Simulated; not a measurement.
# BaSb3F: from a guess to a relaxed structure, part 2 of 3

Aim: relax a trial structure of BaSb3F and see where it ends.

DFT PBE, scalar-relativistic, plane waves, PAW. The steps go on from the part before.

### Step 3. Coarse relaxation

The input, input.yaml:

```yaml
crystal:
  lattice:
    - [4.42144324, 0.0, 0.0]
    - [0.0, 4.42144324, 0.0]
    - [0.0, 0.0, 4.42144324]
  atoms:
    - { symbol: Ba, position: [0.0, 0.0, 0.0] }
    - { symbol: Sb, position: [0.5, 0.0, 0.0] }
    - { symbol: Sb, position: [0.0, 0.5, 0.0] }
    - { symbol: Sb, position: [0.0, 0.0, 0.5] }
    - { symbol: F, position: [0.5, 0.5, 0.5] }
basis:
  ecutwfc: 420
kpoints:
  mp_grid: { grid: [4, 4, 4] }
hamiltonian:
  xc: pbe
scf:
  occupations: { method: gaussian, width: 0.1 }
  lower_state_search: "off"
output:
  forces: true
  stress: true
  eigenvalues: true
relax:
  adjacent_minimum: "off"
  f_tol: 0.04
  max_steps: 70
  cell: { stress_tol: 0.4 }
```

Started as:

```sh
dft run input.yaml --threads 1 --pin off --max-ram 2560MiB --backend cpu --events-out ev --progress --plain --runs-dir out
```

Output:

```text
Warning: RAYON_NUM_THREADS=1 ignored (pool sized by the plan → 1); use --threads N
Engine: dft, x86_64-unknown-linux-gnu
Pseudopotentials: kind: paw
Pseudopotential: Ba, paw, valence charge 10, recommended cutoff 420 eV (normal), Ba.paw
Pseudopotential: Sb, paw, valence charge 15, recommended cutoff 420 eV (normal), Sb.paw
Pseudopotential: F, paw, valence charge 7, recommended cutoff 420 eV (normal), F.paw
Functional definition: PBE
  parameter kappa = 0.804
  parameter beta = 0.06672455060314922
  exchange = pbe_x(kappa = kappa, mu = beta*pi^2/3)
  correlation = pbe_c(beta = beta)
Crystal: 5 atoms, lattice volume = 86.436 Å³
Basis set: ecut = 420 eV, 1743 PW (Γ), exchange–correlation on 60×60×60 points (8 copies of the dense FFT grid, shifted against one another)
Bands: 38, of which v1, the nominal top of the filled ones, is band 31 counted from 1 (30 counted from 0)
Symmetry: 48 space group operations
Space group: Pm-3m (ITA 221), of the structure as read, at distance tolerance 4.4e-5 Å
k-points: 10 of 64
Non-local potential: Ba, projectors of the file, l = 0: 3, l = 1: 2, l = 2: 2, l = 3: 2
Non-local potential: Sb, projectors of the file, l = 0: 2, l = 1: 2, l = 2: 2, l = 3: 2
Non-local potential: F, projectors of the file, l = 0: 2, l = 1: 2, l = 2: 1
PAW form: soft (Blöchl's): semilocal exchange-correlation on the pseudo side does not see the compensation charge
PAW one-centre angular grid: Ba, 194 points (default); XC on 64 Gauss nodes
PAW one-centre angular grid: Sb, 590 points (default); XC on 64 Gauss nodes
PAW one-centre angular grid: F, 110 points (default); XC on 64 Gauss nodes
Initial density: superposition of atomic densities (neutral atoms: chi_scale 0, normalization atom), corrected by the library's trained network
Initial wavefunctions: pseudopotential atomic-orbital guess
Functional: x = pbe(κ = 0.804, μ = 0.2195149727645171), c = pbe(β = 0.06672455060314922)
SCF iter   1: F=—  HF=-26179.791569 eV  |F-HF|=—  |Δ(HF+E_count)|=         —  Δρ=3.63e-2  dr2=1.65e0  ethr=1.77e-3  ⟨swp⟩=11.2  Hψ=2415  notcnv=0  defer=1
preconditioner: auto → Resta (q_TF=auto, 2.581 Å⁻¹)  ε∞=3.0  [insulator: Δε(μ)=0.193 eV  Ē_g=22.034 eV  σ=0.100 eV  W_gap=0.83  n_scr=26 (ndim 8)  ℏωp=30.9 eV  f_vac=0.000  D(μ)=0.47/eV (n_scr^D=0)  ε∞_Penn≈3.0]
SCF iter   2: F=—  HF=-26179.346466 eV  |F-HF|=—  |Δ(HF+E_count)|=   4.45e-1  Δρ=2.26e-2  dr2=2.76e-1  ethr=1.77e-3  ⟨swp⟩=3.2  Hψ=707  notcnv=0  defer=16
SCF iter   3: F=—  HF=-26179.289734 eV  |F-HF|=—  |Δ(HF+E_count)|=   5.67e-2  Δρ=6.76e-3  dr2=9.63e-2  ethr=4.45e-4  ⟨swp⟩=2.2  Hψ=662  notcnv=0  defer=16
SCF iter   4: F=—  HF=-26179.264519 eV  |F-HF|=—  |Δ(HF+E_count)|=   2.52e-2  Δρ=3.30e-3  dr2=6.76e-3  ethr=1.55e-4  ⟨swp⟩=2.1  Hψ=512  notcnv=0  defer=16
SCF iter   5: F=—  HF=-26179.264271 eV  |F-HF|=—  |Δ(HF+E_count)|=   2.48e-4  Δρ=8.55e-4  dr2=3.14e-4  ethr=1.09e-5  ⟨swp⟩=2.0  Hψ=604  notcnv=0  defer=16
SCF iter   6: F=—  HF=-26179.264537 eV  |F-HF|=—  |Δ(HF+E_count)|=   2.67e-4  Δρ=9.13e-5  dr2=5.67e-6  ethr=5.06e-7  ⟨swp⟩=2.0  Hψ=495  notcnv=0  defer=16
SCF iter   7: F=—  HF=-26179.264640 eV  |F-HF|=—  |Δ(HF+E_count)|=   1.03e-4  Δρ=2.61e-5  dr2=2.73e-7  ethr=9.14e-9  ⟨swp⟩=2.2  Hψ=662  notcnv=0  defer=16
SCF iter   8: F=-26179.264641 eV  HF=-26179.264641 eV  |F-HF|=2.37e-9  |Δ(HF+E_count)|=   4.38e-7  Δρ=5.22e-6  dr2=1.43e-8  ethr=1.61e-10  ⟨swp⟩=13.2  Hψ=2100  notcnv=0
SCF 1 converged in 8 iterations: F = -26179.264641 eV  dr2 = 1.43e-8
relax step   1: F+E_penalty+E_count = -26179.26464057 eV  Δ(F+E_penalty+E_count) = +0.000e0 eV  max|allowed force component| = 2.540e-29 eV/Å  Δτ_max = 0.0000 Å  P = +144.949 GPa  Ω = 86.436 Å³  (8 SCF iters, dr2 threshold 1.00e-7 eV, accepted)
Crystal: 5 atoms, lattice volume = 99.703 Å³
Basis set: ecut = 420 eV, 1935 PW (Γ), exchange–correlation on 60×60×60 points (8 copies of the dense FFT grid, shifted against one another)
Initial density: handed on by an earlier stage of this run
Initial wavefunctions: those handed on with the density
SCF iter   1: F=—  HF=-26189.154919 eV  |F-HF|=—  |Δ(HF+E_count)|=         —  Δρ=3.16e-2  dr2=2.13e0  ethr=3.10e-3  ⟨swp⟩=8.4  Hψ=2130  notcnv=0  defer=2
preconditioner: auto → Resta (q_TF=auto, 2.521 Å⁻¹)  ε∞=4.8  [insulator: Δε(μ)=0.284 eV  Ē_g=10.130 eV  σ=0.100 eV  W_gap=0.82  n_scr=26 (ndim 8)  ℏωp=19.7 eV  f_vac=0.003  D(μ)=0.86/eV (n_scr^D=0)  ε∞_Penn≈4.8]
SCF iter   2: F=—  HF=-26188.634688 eV  |F-HF|=—  |Δ(HF+E_count)|=   5.20e-1  Δρ=1.88e-2  dr2=3.35e-1  ethr=3.10e-3  ⟨swp⟩=3.1  Hψ=688  notcnv=0  defer=18
SCF iter   3: F=—  HF=-26188.540682 eV  |F-HF|=—  |Δ(HF+E_count)|=   9.40e-2  Δρ=6.36e-3  dr2=9.75e-2  ethr=5.40e-4  ⟨swp⟩=2.5  Hψ=700  notcnv=0  defer=18
SCF iter   4: F=—  HF=-26188.507539 eV  |F-HF|=—  |Δ(HF+E_count)|=   3.31e-2  Δρ=2.42e-3  dr2=5.37e-3  ethr=1.57e-4  ⟨swp⟩=2.5  Hψ=574  notcnv=0  defer=18
SCF iter   5: F=—  HF=-26188.508013 eV  |F-HF|=—  |Δ(HF+E_count)|=   4.75e-4  Δρ=9.14e-4  dr2=8.65e-4  ethr=8.67e-6  ⟨swp⟩=2.0  Hψ=704  notcnv=0  defer=18
SCF iter   6: F=—  HF=-26188.508020 eV  |F-HF|=—  |Δ(HF+E_count)|=   6.44e-6  Δρ=1.53e-4  dr2=2.78e-5  ethr=1.40e-6  ⟨swp⟩=2.0  Hψ=531  notcnv=0  defer=18
SCF iter   7: F=—  HF=-26188.508597 eV  |F-HF|=—  |Δ(HF+E_count)|=   5.77e-4  Δρ=2.05e-5  dr2=4.09e-7  ethr=8.06e-10  ⟨swp⟩=12.8  Hψ=2951  notcnv=0
SCF iter   8: F=-26188.508597 eV  HF=-26188.508597 eV  |F-HF|=3.00e-8  |Δ(HF+E_count)|=   3.37e-7  Δρ=7.98e-6  dr2=5.91e-8  ethr=6.59e-10  ⟨swp⟩=4.3  Hψ=1812  notcnv=0
SCF 2 converged in 8 iterations: F = -26188.508597 eV  dr2 = 5.91e-8
relax step   2: F+E_penalty+E_count = -26188.50859742 eV  Δ(F+E_penalty+E_count) = -9.244e0 eV  max|allowed force component| = 4.817e-29 eV/Å  Δτ_max = 0.0000 Å  P = +84.627 GPa  Ω = 99.703 Å³  energy of the carried Pulay correction = -2.014e-2 eV  (8 SCF iters, dr2 threshold 5.00e-7 eV, accepted)
Crystal: 5 atoms, lattice volume = 114.263 Å³
Basis set: ecut = 420 eV, 2205 PW (Γ), exchange–correlation on 60×60×60 points (8 copies of the dense FFT grid, shifted against one another)
iter 1 solved again at ethr=2.95e-3 eV; its pass at ethr=3.10e-3 eV (dr2=1.83e0 eV) is discarded
SCF iter   1: F=—  HF=-26194.873203 eV  |F-HF|=—  |Δ(HF+E_count)|=         —  Δρ=2.79e-2  dr2=1.84e0  ethr=2.95e-3  ⟨swp⟩=1.2  Hψ=2648  notcnv=0
preconditioner: auto → Resta (q_TF=auto, 2.464 Å⁻¹)  ε∞=4.8  [insulator: Δε(μ)=0.364 eV  Ē_g=9.410 eV  σ=0.100 eV  W_gap=0.92  n_scr=26 (ndim 8)  ℏωp=18.4 eV  f_vac=0.013  D(μ)=0.84/eV (n_scr^D=0)  ε∞_Penn≈4.8]
SCF iter   2: F=—  HF=-26194.442962 eV  |F-HF|=—  |Δ(HF+E_count)|=   4.30e-1  Δρ=1.84e-2  dr2=3.16e-1  ethr=2.95e-3  ⟨swp⟩=3.4  Hψ=677  notcnv=0
preconditioner: auto → LDOS  [metal: Δε(μ)=0.039 eV  Ē_g=9.092 eV  σ=0.100 eV  W_gap=0.21  n_scr=26 (ndim 8)  ℏωp=18.4 eV  f_vac=0.011  D(μ)=2.09/eV (n_scr^D=6)  β→1.0]
SCF iter   3: F=—  HF=-26194.330538 eV  |F-HF|=—  |Δ(HF+E_count)|=   1.12e-1  Δρ=6.12e-3  dr2=3.55e-2  ethr=5.10e-4  ⟨swp⟩=3.1  Hψ=801  notcnv=0  defer=19
SCF iter   4: F=—  HF=-26194.327748 eV  |F-HF|=—  |Δ(HF+E_count)|=   2.79e-3  Δρ=9.93e-4  dr2=1.05e-3  ethr=5.72e-5  ⟨swp⟩=2.1  Hψ=556  notcnv=0  defer=19
SCF iter   5: F=—  HF=-26194.328110 eV  |F-HF|=—  |Δ(HF+E_count)|=   3.62e-4  Δρ=2.99e-4  dr2=1.59e-4  ethr=1.70e-6  ⟨swp⟩=2.3  Hψ=652  notcnv=0  defer=19
SCF iter   6: F=—  HF=-26194.328916 eV  |F-HF|=—  |Δ(HF+E_count)|=   8.06e-4  Δρ=2.93e-5  dr2=1.22e-6  ethr=2.56e-7  ⟨swp⟩=2.0  Hψ=561  notcnv=0  defer=19
SCF iter   7: F=—  HF=-26194.328918 eV  |F-HF|=—  |Δ(HF+E_count)|=   1.36e-6  Δρ=2.39e-5  dr2=8.88e-7  ethr=8.06e-10  ⟨swp⟩=14.0  Hψ=2688  notcnv=0
SCF iter   8: F=-26194.328917 eV  HF=-26194.328917 eV  |F-HF|=3.95e-9  |Δ(HF+E_count)|=   1.04e-7  Δρ=1.66e-6  dr2=5.10e-9  ethr=8.06e-10  ⟨swp⟩=5.3  Hψ=1679  notcnv=0
SCF 3 converged in 8 iterations: F = -26194.328917 eV  dr2 = 5.10e-9
relax step   3: F+E_penalty+E_count = -26194.32891743 eV  Δ(F+E_penalty+E_count) = -5.820e0 eV  max|allowed force component| = 9.892e-29 eV/Å  Δτ_max = 0.0000 Å  P = +47.409 GPa  Ω = 114.263 Å³  energy of the carried Pulay correction = -3.921e-2 eV  (8 SCF iters, dr2 threshold 5.00e-7 eV, accepted)
[... from here on, the SCF cycles and remarks between the steps are left out ...]
relax step   4: F+E_penalty+E_count = -26197.77043945 eV  Δ(F+E_penalty+E_count) = -3.442e0 eV  max|allowed force component| = 5.596e-29 eV/Å  Δτ_max = 0.0000 Å  P = +24.524 GPa  Ω = 130.176 Å³  energy of the carried Pulay correction = -5.717e-2 eV  (10 SCF iters, dr2 threshold 5.00e-7 eV, accepted)
relax step   5: F+E_penalty+E_count = -26199.49504993 eV  Δ(F+E_penalty+E_count) = -1.725e0 eV  max|allowed force component| = 6.047e-29 eV/Å  Δτ_max = 0.0000 Å  P = +7.620 GPa  Ω = 147.965 Å³  energy of the carried Pulay correction = -7.447e-2 eV  (11 SCF iters, dr2 threshold 5.00e-7 eV, accepted)
relax step   6: F+E_penalty+E_count = -26199.69861936 eV  Δ(F+E_penalty+E_count) = -2.036e-1 eV  max|allowed force component| = 1.545e-28 eV/Å  Δτ_max = 0.0000 Å  P = -0.613 GPa  Ω = 157.659 Å³  energy of the carried Pulay correction = -8.288e-2 eV  (9 SCF iters, dr2 threshold 5.00e-7 eV, accepted)
relax step   7: F+E_penalty+E_count = -26199.70063441 eV  Δ(F+E_penalty+E_count) = -2.015e-3 eV  max|allowed force component| = 4.628e-30 eV/Å  Δτ_max = 0.0000 Å  P = +0.038 GPa  Ω = 156.894 Å³  energy of the carried Pulay correction = -8.224e-2 eV  (6 SCF iters, dr2 threshold 5.00e-7 eV, accepted)
relax step   8: F+E_penalty+E_count = -26201.61415356 eV  Δ(F+E_penalty+E_count) = -1.914e0 eV  max|allowed force component| = 3.208e-29 eV/Å  Δτ_max = 0.0000 Å  P = +13.896 GPa  Ω = 156.894 Å³  stress off target by 1.39e1 GPa  SCF on the basis re-selected at this cell (its energy is not comparable with the rows above)  (8 SCF iters)
relax step   9: F+E_penalty+E_count = -26202.77985091 eV  Δ(F+E_penalty+E_count) = -1.166e0 eV  max|allowed force component| = 2.309e-29 eV/Å  Δτ_max = 0.0000 Å  P = +9.095 GPa  Ω = 173.726 Å³  energy of the carried Pulay correction = -1.630e-2 eV  (9 SCF iters, dr2 threshold 5.00e-7 eV, accepted)
relax step  10: F+E_penalty+E_count = -26203.69399868 eV  Δ(F+E_penalty+E_count) = -9.141e-1 eV  max|allowed force component| = 6.824e-30 eV/Å  Δτ_max = 0.0000 Å  P = +5.193 GPa  Ω = 195.037 Å³  energy of the carried Pulay correction = -4.355e-2 eV  (11 SCF iters, dr2 threshold 5.00e-7 eV, accepted)
relax step  11: F+E_penalty+E_count = -26204.14687746 eV  Δ(F+E_penalty+E_count) = -4.529e-1 eV  max|allowed force component| = 1.078e-29 eV/Å  Δτ_max = 0.0000 Å  P = +1.660 GPa  Ω = 217.602 Å³  energy of the carried Pulay correction = -6.747e-2 eV  (11 SCF iters, dr2 threshold 5.00e-7 eV, accepted)
relax step  12: F+E_penalty+E_count = -26204.19372876 eV  Δ(F+E_penalty+E_count) = -4.685e-2 eV  max|allowed force component| = 3.557e-29 eV/Å  Δτ_max = 0.0000 Å  P = -0.150 GPa  Ω = 230.092 Å³  energy of the carried Pulay correction = -7.900e-2 eV  (11 SCF iters, dr2 threshold 5.00e-7 eV, accepted)
relax step  13: F+E_penalty+E_count = -26204.55198171 eV  Δ(F+E_penalty+E_count) = -3.583e-1 eV  max|allowed force component| = 1.967e-29 eV/Å  Δτ_max = 0.0000 Å  P = +1.879 GPa  Ω = 230.092 Å³  stress off target by 1.88e0 GPa  SCF on the basis re-selected at this cell (its energy is not comparable with the rows above)  (8 SCF iters)
relax step  14: F+E_penalty+E_count = -26204.66418372 eV  Δ(F+E_penalty+E_count) = -1.122e-1 eV  max|allowed force component| = 1.012e-28 eV/Å  Δτ_max = 0.0000 Å  P = +0.920 GPa  Ω = 244.029 Å³  energy of the carried Pulay correction = -7.645e-3 eV  (13 SCF iters, dr2 threshold 5.00e-7 eV, accepted)
relax step  15: F+E_penalty+E_count = -26204.69875370 eV  Δ(F+E_penalty+E_count) = -3.457e-2 eV  max|allowed force component| = 7.931e-29 eV/Å  Δτ_max = 0.0000 Å  P = +0.112 GPa  Ω = 259.062 Å³  energy of the carried Pulay correction = -2.056e-2 eV  (14 SCF iters, dr2 threshold 5.00e-7 eV, accepted)
iter 1 solved again at ethr=1.21e-6 eV; its pass at ethr=3.10e-3 eV (dr2=7.49e-4 eV) is discarded
SCF iter   1: F=—  HF=-26204.719611 eV  |F-HF|=—  |Δ(HF+E_count)|=         —  Δρ=7.17e-4  dr2=5.30e-4  ethr=1.21e-6  ⟨swp⟩=2.8  Hψ=2855  notcnv=0
preconditioner: auto → LDOS  [metal: Δε(μ)=0.091 eV  Ē_g=6.806 eV  σ=0.100 eV  W_gap=0.48  n_scr=32 (ndim 8)  ℏωp=12.2 eV  f_vac=0.221  D(μ)=7.26/eV (n_scr^D=56)  β→1.0]
SCF iter   2: F=—  HF=-26204.720864 eV  |F-HF|=—  |Δ(HF+E_count)|=   1.25e-3  Δρ=5.35e-4  dr2=7.62e-4  ethr=8.55e-7  ⟨swp⟩=2.0  Hψ=528  notcnv=0
SCF iter   3: F=—  HF=-26204.720837 eV  |F-HF|=—  |Δ(HF+E_count)|=   2.75e-5  Δρ=1.82e-4  dr2=1.12e-4  ethr=8.55e-7  ⟨swp⟩=1.0  Hψ=380  notcnv=0
SCF iter   4: F=—  HF=-26204.720842 eV  |F-HF|=—  |Δ(HF+E_count)|=   4.83e-6  Δρ=2.77e-5  dr2=2.41e-6  ethr=1.81e-7  ⟨swp⟩=1.0  Hψ=380  notcnv=0
SCF iter   5: F=—  HF=-26204.720830 eV  |F-HF|=—  |Δ(HF+E_count)|=   1.22e-5  Δρ=1.59e-6  dr2=1.27e-8  ethr=3.89e-9  ⟨swp⟩=1.8  Hψ=394  notcnv=0
SCF iter   6: F=-26204.720830 eV  HF=-26204.720830 eV  |F-HF|=8.69e-10  |Δ(HF+E_count)|=   5.16e-9  Δρ=5.45e-7  dr2=1.04e-9  ethr=5.16e-12  ⟨swp⟩=8.1  Hψ=1853  notcnv=0
SCF 16 converged in 6 iterations: F = -26204.720830 eV  dr2 = 1.04e-9
relax step  16: F+E_penalty+E_count = -26204.72082961 eV  Δ(F+E_penalty+E_count) = -2.208e-2 eV  max|allowed force component| = 1.254e-28 eV/Å  Δτ_max = 0.0000 Å  P = +0.153 GPa  Ω = 259.062 Å³  stress off target by 1.53e-1 GPa  SCF on the basis re-selected at this cell (its energy is not comparable with the rows above)  (6 SCF iters)
basis re-selected at this cell: Δ(F+E_penalty+E_count) = -2.208e-2 eV, ΔP = +0.041 GPa vs the last step (what re-selecting the basis moved, of the pressure what is left beyond the Pulay correction that the steps carried, after the strain that the cell walked since its last selection, with what the two solves' SCF thresholds leave and, on support functions, any second-order correction that the steps lacked; it is no measure of the basis error at this ecutwfc). This SCF's stress stands 1.53e-1 GPa from its target on what of the cell is left free (relax.cell.stress_tol is 4.00e-1 GPa) and its largest allowed force component is 1.25e-28 eV/Å (relax.f_tol is 4.00e-2 eV/Å): within both
SCF converged after 6 iterations
Free energy (F): -26204.720830 eV
Harris-Foulkes:  -26204.720830 eV  (|F-HF|=8.69e-10)
Internal energy: -26204.684081 eV  (E = F + TS)
E sigma→0 (E₀):  -26204.702455 eV
Entropy (-TS):   -0.036749 eV (-7.350 meV/atom)
Fermi energy:    1.727673 eV
--- Per-component energies (eV) ---
  E_band       = -967.906996
  E_kinetic    = 987.834036
  E_local      = -7795.232852  (includes V_loc(G=0)·N_el)
  E_nonlocal   = 1214.928377
  E_hartree    = 3359.882902
  E_xc         = -656.251556
  E_vxc        = -516.825104  (∫ρ·V_xc dr)
  E_paw        = -19148.376150  (= ΣΔE_a)
  E_vpaw       = -1578.378642  (= ΣTr[D̂ρ^β])
  E_aug_tail   = 0.002018  (compensation charges beyond the density's cutoff)
  E_ewald      = -4167.470854
  E_smearing   = -0.036749  (= −TS)
  E_closure    = -0.000000  (closes the sum)
  Σ components = -26204.720830   (vs F -26204.720830, Δ=0.00e0)
--- Forces (eV/Å), atoms counted from 1 ---
  atom   1  Ba    -0.00000000     0.00000000     0.00000000
  atom   2  Sb    -0.00000000    -0.00000000     0.00000000
  atom   3  Sb     0.00000000     0.00000000     0.00000000
  atom   4  Sb     0.00000000    -0.00000000    -0.00000000
  atom   5  F      0.00000000    -0.00000000     0.00000000
  max |Σ_I F_I| component: 1.30e-28 eV/Å
--- Stress (GPa, compression-positive) ---
        0.153049       0.000000       0.000000
        0.000000       0.153049      -0.000000
        0.000000      -0.000000       0.153049
  P = ⅓ Tr σ = 0.1530 GPa (1.530 kbar)
--- Band table (eV; the first three rows and the last of 10) ---
  k-point 0: bands = ["-26.9672", "-26.9672", "-26.9663", "-26.9663", "-26.9663", "-26.9658", "-26.8394", "-26.8394", "-26.8394", "-26.8361", "-26.8361", "-26.8361", "-26.8288", "-26.8116", "-26.8116", "-24.5333", "-17.0151", "-10.1079", "-10.1079", "-10.1079", "-6.7054", "-6.2783", "-6.2783", "1.1310", "1.1310", "1.1310", "1.6496", "1.6496", "1.6496", "2.1362", "2.1362", "2.1362", "2.8956", "2.8956", "2.8956", "4.8704", "4.8704", "4.8704"]
  k-point 1: bands = ["-26.9672", "-26.9671", "-26.9663", "-26.9663", "-26.9663", "-26.9660", "-26.8394", "-26.8389", "-26.8389", "-26.8366", "-26.8366", "-26.8361", "-26.8261", "-26.8122", "-26.8116", "-24.5366", "-17.0151", "-10.1912", "-10.1060", "-10.1060", "-6.6103", "-6.2755", "-6.0741", "1.0049", "1.1846", "1.1846", "1.4806", "1.6357", "1.6357", "1.9141", "1.9141", "2.0113", "2.0454", "2.7797", "2.7797", "4.8966", "5.6445", "5.6445"]
  k-point 2: bands = ["-26.9672", "-26.9668", "-26.9663", "-26.9663", "-26.9663", "-26.9663", "-26.8394", "-26.8378", "-26.8378", "-26.8377", "-26.8377", "-26.8361", "-26.8231", "-26.8131", "-26.8116", "-24.5400", "-17.0151", "-10.2674", "-10.1041", "-10.1041", "-6.5674", "-6.2728", "-5.7953", "0.5634", "1.2738", "1.2738", "1.4480", "1.5555", "1.6006", "1.6006", "1.6926", "1.6926", "1.9606", "2.7282", "2.7282", "4.9237", "6.6624", "6.6624"]
  k-point 9: bands = ["-26.9668", "-26.9668", "-26.9668", "-26.9668", "-26.9661", "-26.9661", "-26.8381", "-26.8381", "-26.8381", "-26.8375", "-26.8375", "-26.8375", "-26.8131", "-26.8131", "-26.8131", "-24.5534", "-17.0151", "-10.2588", "-10.2588", "-10.2588", "-5.7818", "-5.7818", "-5.7818", "-0.0044", "0.4861", "0.4861", "0.4861", "0.8731", "0.8731", "1.5691", "1.5691", "1.5691", "2.9959", "2.9959", "2.9959", "6.9462", "7.5285", "7.5285"]
--- Relaxed structure (13 steps of the walk, 13 accepted, 3 SCFs on fresh bases) ---
  F+E_penalty+E_count = -26204.72082961 eV   max|allowed force component| = 1.254e-28 eV/Å   (the final SCF, on the basis selected at the relaxed cell)
  cell:  # Å, volume = 259.0623 Å³
    - [6.374821824835779, 1.0616563432370548e-32, 4.237045877651918e-33]
    - [8.562238158357497e-33, 6.374821824835779, -1.4123486258839729e-33]
    - [1.4123486258839714e-33, -1.1555579666323413e-33, 6.374821824835779]
  atoms:
    - { symbol: Ba, position: [-1.5790084061713423e-35, -1.6958459573328402e-36, -4.0836424345196746e-36] }
    - { symbol: Sb, position: [0.5000000000000001, -5.325750345597248e-36, 1.5880831681328104e-36] }
    - { symbol: Sb, position: [1.2681978449537735e-35, 0.5000000000000001, 1.5880831689623297e-36] }
    - { symbol: Sb, position: [1.358945455868872e-35, 3.408707089926357e-36, 0.5000000000000001] }
    - { symbol: F, position: [0.5000000000000001, 0.5000000000000001, 0.5000000000000001] }
```

Wall time 89 s (1 thread of Intel Xeon Platinum 8175M at 2.50GHz (Skylake/Cascade Lake), shared host); peak memory 0.54 GiB.

Step by step:

```
step  E - E(step 1) (eV/cell)  largest force component (eV/Å)  pressure (GPa)  volume (Å³)
   1                   0.0000                          0.0000          144.95        86.44
   2                  -9.2440                          0.0000           84.63        99.70
   3                 -15.0643                          0.0000           47.41       114.26
   4                 -18.5058                          0.0000           24.52       130.18
   5                 -20.2304                          0.0000            7.62       147.96
   6                 -20.4340                          0.0000           -0.61       157.66
   7                 -20.4360                          0.0000            0.04       156.89
   8                 -22.3495                          0.0000           13.90       156.89
   9                 -23.5152                          0.0000            9.09       173.73
  10                 -24.4294                          0.0000            5.19       195.04
  11                 -24.8822                          0.0000            1.66       217.60
  12                 -24.9291                          0.0000           -0.15       230.09
  13                 -25.2873                          0.0000            1.88       230.09
  14                 -25.3995                          0.0000            0.92       244.03
  15                 -25.4341                          0.0000            0.11       259.06
  16                 -25.4562                          0.0000            0.15       259.06
```

Step 1 is the start. Steps 8, 13, 16 each repeat the geometry before them on a plane-wave basis chosen anew, so the energy can jump there without any move.

|  | before | after | change |
| --- | --- | --- | --- |
| a (Å) | 4.421 | 6.375 | +44.2 % |
| b (Å) | 4.421 | 6.375 | +44.2 % |
| c (Å) | 4.421 | 6.375 | +44.2 % |
| volume (Å³/atom) | 17.29 | 51.81 | +199.7 % |
| shortest distance (Å) | 2.211 | 3.187 | +44.2 % |
| space group (0.01 Å) | Pm-3m | Pm-3m | same |

The run keeps the 48 symmetry operations of the start, so it could not have lowered the symmetry.

(Part 2 of 3 ends here.)
